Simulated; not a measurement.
# SiN2: one candidate structure, part 2 of 2

Where does SiN2 go from the start given, Th2Ag type (I4/mcm, No. 140)?

DFT PBE, scalar-relativistic, plane waves, PAW. The steps go on from the part before.

### 4 Relaxing cell and atoms

input.yaml reads:

```yaml
crystal:
  lattice:
    - [-2.1033846895, 2.1033846895, 2.4818488756]
    - [2.1033846895, -2.1033846895, 2.4818488756]
    - [2.1033846895, 2.1033846895, -2.4818488756]
  atoms:
    - { symbol: Si, position: [0.75, 0.75, 0.0] }
    - { symbol: Si, position: [0.25, 0.25, 0.0] }
    - { symbol: "N", position: [0.1173750167, 0.6173750167, 0.7347500334] }
    - { symbol: "N", position: [0.6173750167, 0.8826249833, 0.5] }
    - { symbol: "N", position: [0.8826249833, 0.3826249833, 0.2652499666] }
    - { symbol: "N", position: [0.3826249833, 0.1173750167, 0.5] }
basis:
  ecutwfc: 420
kpoints:
  mp_grid: { grid: [12, 12, 12] }
hamiltonian:
  xc: pbe
scf:
  occupations: { method: gaussian, width: 0.1 }
output:
  forces: true
  stress: true
  eigenvalues: true
relax:
  adjacent_minimum: "off"
  f_tol: 0.01
  max_steps: 80
  cell: { stress_tol: 0.05 }
```

Command:

```bash
$ dft run input.yaml --threads 1 --pin off --max-ram 2560MiB --backend cpu --events-out ev --progress --plain --runs-dir out
```

The program printed:

```text
Warning: RAYON_NUM_THREADS=1 ignored (pool sized by the plan → 1); use --threads N
Engine: dft, x86_64-unknown-linux-gnu
Pseudopotentials: kind: paw
Pseudopotential: Si, paw, valence charge 4, recommended cutoff 420 eV (normal), Si.paw
Pseudopotential: N, paw, valence charge 5, recommended cutoff 420 eV (normal), N.paw
Functional definition: PBE
  parameter kappa = 0.804
  parameter beta = 0.06672455060314922
  exchange = pbe_x(kappa = kappa, mu = beta*pi^2/3)
  correlation = pbe_c(beta = beta)
Crystal: 6 atoms, lattice volume = 43.921 Å³
Basis set: ecut = 420 eV, 853 PW (Γ), exchange–correlation on 54×54×54 points (8 copies of the dense FFT grid, shifted against one another)
Bands: 20, of which v1, the nominal top of the filled ones, is band 14 counted from 1 (13 counted from 0)
Symmetry: 16 space group operations
Space group: I4/mcm (ITA 140), of the structure as read, at distance tolerance 3.5e-5 Å
k-points: 163 of 1728
Non-local potential: Si, projectors of the file, l = 0: 2, l = 1: 2, l = 2: 2
Non-local potential: N, projectors of the file, l = 0: 2, l = 1: 2, l = 2: 1
PAW form: soft (Blöchl's): semilocal exchange-correlation on the pseudo side does not see the compensation charge
PAW one-centre angular grid: Si, 110 points (default); XC on 64 Gauss nodes
PAW one-centre angular grid: N, 110 points (default); XC on 64 Gauss nodes
Initial density: superposition of atomic densities (neutral atoms: chi_scale 0, normalization atom), corrected by the library's trained network
Initial wavefunctions: pseudopotential atomic-orbital guess
Functional: x = pbe(κ = 0.804, μ = 0.2195149727645171), c = pbe(β = 0.06672455060314922)
SCF iter   1: F=—  HF=-2804.418399 eV  |F-HF|=—  |Δ(HF+E_count)|=         —  Δρ=1.70e-2  dr2=5.98e-2  ethr=1.77e-3  ⟨swp⟩=5.5  Hψ=17433  notcnv=0
preconditioner: auto → Kerker (q_TF=auto, 2.531 Å⁻¹)  [metal: Δε(μ)=0.059 eV  Ē_g=14.394 eV  σ=0.100 eV  W_gap=0.30  n_scr=12 (ndim 8)  ℏωp=29.6 eV  f_vac=0.000  D(μ)=0.35/eV (n_scr^D=0)]
SCF iter   2: F=—  HF=-2804.410960 eV  |F-HF|=—  |Δ(HF+E_count)|=   7.44e-3  Δρ=8.06e-3  dr2=1.00e-2  ethr=2.14e-4  ⟨swp⟩=1.0  Hψ=4567  notcnv=0
SCF iter   3: F=—  HF=-2804.411397 eV  |F-HF|=—  |Δ(HF+E_count)|=   4.37e-4  Δρ=1.67e-3  dr2=4.68e-4  ethr=3.59e-5  ⟨swp⟩=2.5  Hψ=5020  notcnv=0
SCF iter   4: F=—  HF=-2804.411499 eV  |F-HF|=—  |Δ(HF+E_count)|=   1.02e-4  Δρ=2.13e-4  dr2=1.38e-5  ethr=1.67e-6  ⟨swp⟩=2.3  Hψ=5318  notcnv=0
SCF iter   5: F=—  HF=-2804.411506 eV  |F-HF|=—  |Δ(HF+E_count)|=   7.41e-6  Δρ=3.24e-5  dr2=2.99e-7  ethr=4.91e-8  ⟨swp⟩=2.5  Hψ=5348  notcnv=0
SCF iter   6: F=-2804.411506 eV  HF=-2804.411506 eV  |F-HF|=4.80e-9  |Δ(HF+E_count)|=   9.54e-8  Δρ=6.60e-6  dr2=1.31e-8  ethr=3.57e-10  ⟨swp⟩=8.7  Hψ=15503  notcnv=0
SCF 1 converged in 6 iterations: F = -2804.411506 eV  dr2 = 1.31e-8
relax step   1: F+E_penalty+E_count = -2804.41150635 eV  Δ(F+E_penalty+E_count) = +0.000e0 eV  max|allowed force component| = 5.800e-3 eV/Å  Δτ_max = 0.0000 Å  P = +0.308 GPa  Ω = 43.921 Å³  (6 SCF iters, dr2 threshold 1.00e-7 eV, accepted)
Crystal: 6 atoms, lattice volume = 43.946 Å³
Initial density: handed on by an earlier stage of this run
Initial wavefunctions: those handed on with the density
iter 1 solved again at ethr=4.97e-8 eV; its pass at ethr=3.10e-3 eV (dr2=1.39e-5 eV) is discarded
SCF iter   1: F=—  HF=-2804.411413 eV  |F-HF|=—  |Δ(HF+E_count)|=         —  Δρ=3.54e-4  dr2=1.65e-5  ethr=4.97e-8  ⟨swp⟩=2.3  Hψ=19160  notcnv=0
preconditioner: auto → Kerker (q_TF=auto, 2.531 Å⁻¹)  [metal: Δε(μ)=0.040 eV  Ē_g=14.430 eV  σ=0.100 eV  W_gap=0.22  n_scr=14 (ndim 8)  ℏωp=29.6 eV  f_vac=0.000  D(μ)=0.30/eV (n_scr^D=0)]
SCF iter   2: F=—  HF=-2804.411415 eV  |F-HF|=—  |Δ(HF+E_count)|=   2.69e-6  Δρ=1.92e-4  dr2=5.47e-6  ethr=4.97e-8  ⟨swp⟩=1.0  Hψ=3260  notcnv=0
SCF iter   3: F=-2804.411414 eV  HF=-2804.411414 eV  |F-HF|=1.38e-8  |Δ(HF+E_count)|=   1.57e-6  Δρ=1.67e-5  dr2=8.58e-8  ethr=2.14e-9  ⟨swp⟩=3.6  Hψ=13909  notcnv=0
SCF 2 converged in 3 iterations: F = -2804.411414 eV  dr2 = 8.58e-8
relax step   2: F+E_penalty+E_count = -2804.41141367 eV  Δ(F+E_penalty+E_count) = +9.268e-5 eV  max|allowed force component| = 1.153e-2 eV/Å  Δτ_max = 0.0002 Å  P = +0.265 GPa  Ω = 43.946 Å³  energy of the carried Pulay correction = -1.687e-4 eV  (3 SCF iters, dr2 threshold 6.00e-7 eV, accepted)
Crystal: 6 atoms, lattice volume = 43.995 Å³
iter 1 solved again at ethr=1.02e-7 eV; its pass at ethr=3.10e-3 eV (dr2=2.87e-5 eV) is discarded
SCF iter   1: F=—  HF=-2804.411314 eV  |F-HF|=—  |Δ(HF+E_count)|=         —  Δρ=3.10e-4  dr2=2.75e-5  ethr=1.02e-7  ⟨swp⟩=2.2  Hψ=18156  notcnv=0
preconditioner: auto → Kerker (q_TF=auto, 2.530 Å⁻¹)  [metal: Δε(μ)=0.039 eV  Ē_g=14.416 eV  σ=0.100 eV  W_gap=0.22  n_scr=14 (ndim 8)  ℏωp=29.6 eV  f_vac=0.000  D(μ)=0.30/eV (n_scr^D=0)]
SCF iter   2: F=—  HF=-2804.411312 eV  |F-HF|=—  |Δ(HF+E_count)|=   1.19e-6  Δρ=1.43e-4  dr2=5.15e-6  ethr=9.82e-8  ⟨swp⟩=2.0  Hψ=5079  notcnv=0
SCF iter   3: F=-2804.411311 eV  HF=-2804.411311 eV  |F-HF|=8.97e-8  |Δ(HF+E_count)|=   1.19e-6  Δρ=3.61e-5  dr2=3.91e-7  ethr=2.14e-9  ⟨swp⟩=3.0  Hψ=13501  notcnv=0
SCF 3 converged in 3 iterations: F = -2804.411311 eV  dr2 = 3.91e-7
relax step   3: F+E_penalty+E_count = -2804.41131114 eV  Δ(F+E_penalty+E_count) = +1.025e-4 eV  max|allowed force component| = 6.342e-3 eV/Å  Δτ_max = 0.0004 Å  P = -0.057 GPa  Ω = 43.995 Å³  energy of the carried Pulay correction = -3.778e-4 eV  (3 SCF iters, dr2 threshold 6.00e-7 eV, accepted)
Crystal: 6 atoms, lattice volume = 43.990 Å³
iter 1 solved again at ethr=1.25e-9 eV; its pass at ethr=3.10e-3 eV (dr2=3.51e-7 eV) is discarded
SCF iter   1: F=—  HF=-2804.411329 eV  |F-HF|=—  |Δ(HF+E_count)|=         —  Δρ=3.48e-5  dr2=3.51e-7  ethr=1.25e-9  ⟨swp⟩=1.5  Hψ=16635  notcnv=0
preconditioner: auto → Kerker (q_TF=auto, 2.530 Å⁻¹)  [metal: Δε(μ)=0.039 eV  Ē_g=14.418 eV  σ=0.100 eV  W_gap=0.22  n_scr=14 (ndim 8)  ℏωp=29.6 eV  f_vac=0.000  D(μ)=0.30/eV (n_scr^D=0)]
SCF iter   2: F=—  HF=-2804.411334 eV  |F-HF|=—  |Δ(HF+E_count)|=   5.26e-6  Δρ=1.74e-5  dr2=9.73e-8  ethr=1.25e-9  ⟨swp⟩=2.0  Hψ=4882  notcnv=0
SCF iter   3: F=-2804.411334 eV  HF=-2804.411334 eV  |F-HF|=2.13e-9  |Δ(HF+E_count)|=   9.15e-9  Δρ=4.85e-6  dr2=1.02e-8  ethr=4.62e-11  ⟨swp⟩=3.0  Hψ=13678  notcnv=0
SCF 4 converged in 3 iterations: F = -2804.411334 eV  dr2 = 1.02e-8
relax step   4: F+E_penalty+E_count = -2804.41133399 eV  Δ(F+E_penalty+E_count) = -2.285e-5 eV  max|allowed force component| = 5.415e-3 eV/Å  Δτ_max = 0.0000 Å  P = -0.028 GPa  Ω = 43.990 Å³  energy of the carried Pulay correction = -3.564e-4 eV  (3 SCF iters, dr2 threshold 1.29e-8 eV, accepted)
Initial wavefunctions: pseudopotential atomic-orbital guess (no wavefunctions were taken with the density)
iter 1 solved again at ethr=7.58e-8 eV; its pass at ethr=3.10e-3 eV (dr2=2.12e-5 eV) is discarded
SCF iter   1: F=—  HF=-2804.411693 eV  |F-HF|=—  |Δ(HF+E_count)|=         —  Δρ=1.49e-5  dr2=2.29e-8  ethr=7.58e-8  ⟨swp⟩=3.1  Hψ=25852  notcnv=0
SCF iter   2: F=—  HF=-2804.411697 eV  |F-HF|=—  |Δ(HF+E_count)|=   4.53e-6  Δρ=7.93e-6  dr2=6.85e-9  ethr=8.18e-11  ⟨swp⟩=2.1  Hψ=5452  notcnv=0
SCF iter   3: F=—  HF=-2804.411697 eV  |F-HF|=—  |Δ(HF+E_count)|=   8.20e-9  Δρ=1.18e-6  dr2=5.68e-10  ethr=2.45e-11  ⟨swp⟩=2.0  Hψ=5538  notcnv=0
SCF iter   4: F=-2804.411697 eV  HF=-2804.411697 eV  |F-HF|=3.18e-12  |Δ(HF+E_count)|=  1.23e-11  Δρ=3.17e-7  dr2=4.15e-11  ethr=1.00e-12  ⟨swp⟩=3.4  Hψ=14099  notcnv=0
SCF 5 converged in 4 iterations: F = -2804.411697 eV  dr2 = 4.15e-11
relax step   5: F+E_penalty+E_count = -2804.41169739 eV  Δ(F+E_penalty+E_count) = -3.634e-4 eV  max|allowed force component| = 5.467e-3 eV/Å  Δτ_max = 0.0000 Å  P = -0.015 GPa  Ω = 43.990 Å³  stress off target by 3.07e-2 GPa  SCF on the basis re-selected at this cell (its energy is not comparable with the rows above)  (4 SCF iters)
basis re-selected at this cell: Δ(F+E_penalty+E_count) = -3.634e-4 eV, ΔP = +0.012 GPa vs the last step (what re-selecting the basis moved, of the pressure what is left beyond the Pulay correction that the steps carried, after the strain that the cell walked since its last selection, with what the two solves' SCF thresholds leave and, on support functions, any second-order correction that the steps lacked; it is no measure of the basis error at this ecutwfc). This SCF's stress stands 3.07e-2 GPa from its target on what of the cell is left free (relax.cell.stress_tol is 5.00e-2 GPa) and its largest allowed force component is 5.47e-3 eV/Å (relax.f_tol is 1.00e-2 eV/Å): within both
SCF converged after 4 iterations
Free energy (F): -2804.411697 eV
Harris-Foulkes:  -2804.411697 eV  (|F-HF|=3.18e-12)
Internal energy: -2804.410190 eV  (E = F + TS)
E sigma→0 (E₀):  -2804.410944 eV
Entropy (-TS):   -0.001507 eV (-0.251 meV/atom)
Fermi energy:    15.076963 eV
--- Per-component energies (eV) ---
  E_band       = 148.857621
  E_kinetic    = 621.587586
  E_local      = -615.076196  (includes V_loc(G=0)·N_el)
  E_nonlocal   = 228.043176
  E_hartree    = 200.255797
  E_xc         = -355.476788
  E_vxc        = -406.192772  (∫ρ·V_xc dr)
  E_paw        = -1533.077598  (= ΣΔE_a)
  E_vpaw       = -80.016143  (= ΣTr[D̂ρ^β])
  E_aug_tail   = 0.000406  (compensation charges beyond the density's cutoff)
  E_ewald      = -1350.666573
  E_smearing   = -0.001507  (= −TS)
  E_closure    = 0.000000  (closes the sum)
  Σ components = -2804.411697   (vs F -2804.411697, Δ=0.00e0)
--- Forces (eV/Å), atoms counted from 1 ---
  atom   1  Si    -0.00000000    -0.00000000     0.00000000
  atom   2  Si     0.00000000     0.00000000     0.00000000
  atom   3  N     -0.00546746    -0.00546746     0.00000000
  atom   4  N      0.00546746    -0.00546746     0.00000000
  atom   5  N      0.00546746     0.00546746     0.00000000
  atom   6  N     -0.00546746     0.00546746     0.00000000
  max |Σ_I F_I| component: 1.04e-17 eV/Å
--- Stress (GPa, compression-positive) ---
       -0.030698       0.000000       0.000000
        0.000000      -0.030698       0.000000
        0.000000      -0.000000       0.015887
  P = ⅓ Tr σ = -0.0152 GPa (-0.152 kbar)
--- Band table (eV; the first three rows and the last of 163) ---
  k-point 0: bands = ["-8.4237", "-3.9661", "1.9275", "1.9275", "3.9460", "6.1363", "6.8334", "6.8334", "6.9390", "7.1882", "8.8228", "8.8228", "10.0082", "12.2756", "15.1425", "17.4777", "19.8917", "22.9030", "22.9030", "23.3152"]
  k-point 1: bands = ["-8.3423", "-4.0497", "1.7690", "1.8368", "3.7500", "6.1579", "6.2231", "6.5229", "7.2143", "8.3284", "8.5197", "9.3477", "10.0797", "12.7541", "14.8328", "17.3255", "19.8058", "22.5932", "22.9850", "23.0331"]
  k-point 2: bands = ["-8.1036", "-4.2599", "1.1553", "1.3987", "3.8625", "5.8312", "6.0527", "6.3343", "7.9120", "8.1267", "9.6470", "10.0751", "10.5557", "13.8824", "14.0427", "16.9207", "19.7545", "21.8626", "22.3924", "22.9866"]
  k-point 162: bands = ["-6.2126", "-5.2769", "-0.1178", "-0.1178", "1.5945", "2.9512", "5.9681", "8.2733", "8.2733", "8.7278", "11.1918", "13.2169", "13.2169", "16.1142", "17.9329", "19.9814", "21.3213", "21.3213", "21.7617", "21.7617"]
--- Relaxed structure (4 steps of the walk, 4 accepted, 1 SCFs on fresh bases) ---
  F+E_penalty+E_count = -2804.41169739 eV   max|allowed force component| = 5.467e-3 eV/Å   (the final SCF, on the basis selected at the relaxed cell)
  cell:  # Å, volume = 43.9903 Å³
    - [-2.103678173974196, 2.103678173974196, 2.4850689616897705]
    - [2.103678173974196, -2.103678173974196, 2.4850689616897705]
    - [2.103678173974196, 2.103678173974196, -2.4850689616897705]
  atoms:
    - { symbol: Si, position: [0.75, 0.75, 6.3760828274266774e-21] }
    - { symbol: Si, position: [0.25, 0.25, 6.376082827426674e-21] }
    - { symbol: N, position: [0.11734375899079189, 0.6173437589907919, 0.7346875179815837] }
    - { symbol: N, position: [0.6173437589907917, 0.8826562410092083, 0.5] }
    - { symbol: N, position: [0.8826562410092084, 0.38265624100920825, 0.2653124820184164] }
    - { symbol: N, position: [0.3826562410092082, 0.11734375899079183, 0.5] }
```

It took 18 s on 1 thread of Intel Xeon 6975P-C (Granite Rapids), shared host; peak memory 0.45 GiB.

Step by step:

| step | energy from step 1 (eV/cell) | largest force component (eV/Å) | pressure (GPa) | volume (Å³) |
| --- | --- | --- | --- | --- |
| 1 | 0.0000 | 0.0058 | 0.31 | 43.92 |
| 2 | 0.0001 | 0.0115 | 0.26 | 43.95 |
| 3 | 0.0002 | 0.0063 | -0.06 | 43.99 |
| 4 | 0.0002 | 0.0054 | -0.03 | 43.99 |
| 5 | -0.0002 | 0.0055 | -0.02 | 43.99 |

Step 1 is the start. Step 5 repeats the geometry before it on a plane-wave basis chosen anew for that cell, so its energy need not be comparable with the rows above.

Lengths and angles in the start's conventional setting:

|  | before | after | change |
| --- | --- | --- | --- |
| a (Å) | 4.207 | 4.207 | 0.0 % |
| b (Å) | 4.207 | 4.207 | 0.0 % |
| c (Å) | 4.964 | 4.970 | +0.1 % |
| volume (Å³/atom) | 7.32 | 7.33 | +0.2 % |
| shortest distance (Å) | 1.397 | 1.396 | 0.0 % |
| space group (0.01 Å) | I4/mcm | I4/mcm | same |

Forces and stress were held to the start's 16 operations: a distortion of lower symmetry was not tested.

### 5 Changing settings: ecutwfc left out

input.yaml reads:

```yaml
crystal:
  lattice:
    - [-2.103678174, 2.103678174, 2.4850689617]
    - [2.103678174, -2.103678174, 2.4850689617]
    - [2.103678174, 2.103678174, -2.4850689617]
  atoms:
    - { symbol: Si, position: [0.75, 0.75, 0.0] }
    - { symbol: Si, position: [0.25, 0.25, 0.0] }
    - { symbol: "N", position: [0.117343759, 0.617343759, 0.734687518] }
    - { symbol: "N", position: [0.617343759, 0.882656241, 0.5] }
    - { symbol: "N", position: [0.882656241, 0.382656241, 0.265312482] }
    - { symbol: "N", position: [0.382656241, 0.117343759, 0.5] }
kpoints:
  mp_grid: { grid: [12, 12, 12] }
hamiltonian:
  xc: pbe
scf:
  occupations: { method: gaussian, width: 0.1 }
output:
  forces: true
  eigenvalues: true
  stress: true
```

Command:

```bash
$ dft run input.yaml --threads 1 --pin off --max-ram 2560MiB --backend cpu --events-out ev --progress --plain --runs-dir out
```

The program printed, shortened:

```text
Warning: RAYON_NUM_THREADS=1 ignored (pool sized by the plan → 1); use --threads N
[...]
Pseudopotentials: kind: paw
Pseudopotential: Si, paw, valence charge 4, recommended cutoff 420 eV (normal), Si.paw
Pseudopotential: N, paw, valence charge 5, recommended cutoff 420 eV (normal), N.paw
Functional definition: PBE
[...]
Crystal: 6 atoms, lattice volume = 43.990 Å³
Basis set: ecut = 420 eV, 853 PW (Γ), exchange–correlation on 54×54×54 points (8 copies of the dense FFT grid, shifted against one another)
Bands: 20, of which v1, the nominal top of the filled ones, is band 14 counted from 1 (13 counted from 0)
Symmetry: 16 space group operations
Space group: I4/mcm (ITA 140), of the structure as read, at distance tolerance 3.5e-5 Å
k-points: 163 of 1728
[...]
SCF iter   1: F=—  HF=-2804.418422 eV  |F-HF|=—  |Δ(HF+E_count)|=         —  Δρ=1.70e-2  dr2=5.93e-2  ethr=1.77e-3  ⟨swp⟩=5.5  Hψ=17366  notcnv=0
[...]
SCF converged after 6 iterations
Free energy (F): -2804.411697 eV
[...]
E sigma→0 (E₀):  -2804.410944 eV
Entropy (-TS):   -0.001507 eV (-0.251 meV/atom)
Fermi energy:    15.076951 eV
[...]
--- Forces (eV/Å), atoms counted from 1 ---
  atom   1  Si    -0.00000000    -0.00000000    -0.00000000
  atom   2  Si    -0.00000000     0.00000000     0.00000000
  atom   3  N     -0.00544895    -0.00544895    -0.00000000
  atom   4  N      0.00544895    -0.00544895     0.00000000
  atom   5  N      0.00544895     0.00544895     0.00000000
  atom   6  N     -0.00544895     0.00544895    -0.00000000
[...]
--- Stress (GPa, compression-positive) ---
       -0.030682       0.000000       0.000000
        0.000000      -0.030682      -0.000000
        0.000000      -0.000000       0.016264
  P = ⅓ Tr σ = -0.0150 GPa (-0.150 kbar)
--- Band table (eV; the first three rows and the last of 163) ---
  k-point 0: bands = ["-8.4237", "-3.9661", "1.9275", "1.9275", "3.9460", "6.1362", "6.8334", "6.8334", "6.9391", "7.1882", "8.8228", "8.8228", "10.0083", "12.2756", "15.1425", "17.4777", "19.8917", "22.9030", "22.9030", "23.3152"]
[...]
```

Run time: 3.6 s. Hardware: 1 thread of Intel Xeon 6975P-C (Granite Rapids), shared host; peak memory 0.43 GiB.

| run | ending | energy change | pressure (GPa) | gap (eV) | force (eV/Å) | cycles | time |
| --- | --- | --- | --- | --- | --- | --- | --- |
| step 4 | converged | 0 | 0.0 | 0.00 | 0.01 | - | 18 s |
| variant | converged | 0.0 meV/atom | 0.0 | 0.00 | 0.01 | 6 | 3.6 s |

The changed keys (ecutwfc) make no visible difference here (energy 0.0 meV/atom).

### 6 Results

What follows sums up all 2 parts. Changes of volume or cell count from the first structure of part 1.

Formation energies count from the elements, computed with the same settings in runs not shown here.

| quantity | value |
| --- | --- |
| cell (conventional) | a = 4.207 Å, b = 4.207 Å, c = 4.970 Å, α = 90.00°, β = 90.00°, γ = 90.00° |
| space group | I4/mcm (No. 140) |
| volume | 7.33 Å³/atom |
| gap on the mesh | none (metal) |
| formation energy from the elements | +0.543 eV/atom |

In words: The space group stayed I4/mcm, and from the first guess the volume went from 10.10 to 7.33 Å³/atom. The formation energy of +0.54 eV/atom is positive, so the elements lie lower than this structure; another structure of the compound can lie lower. Spin polarisation is off in the runs that give these values; a magnetic solution could lie lower.
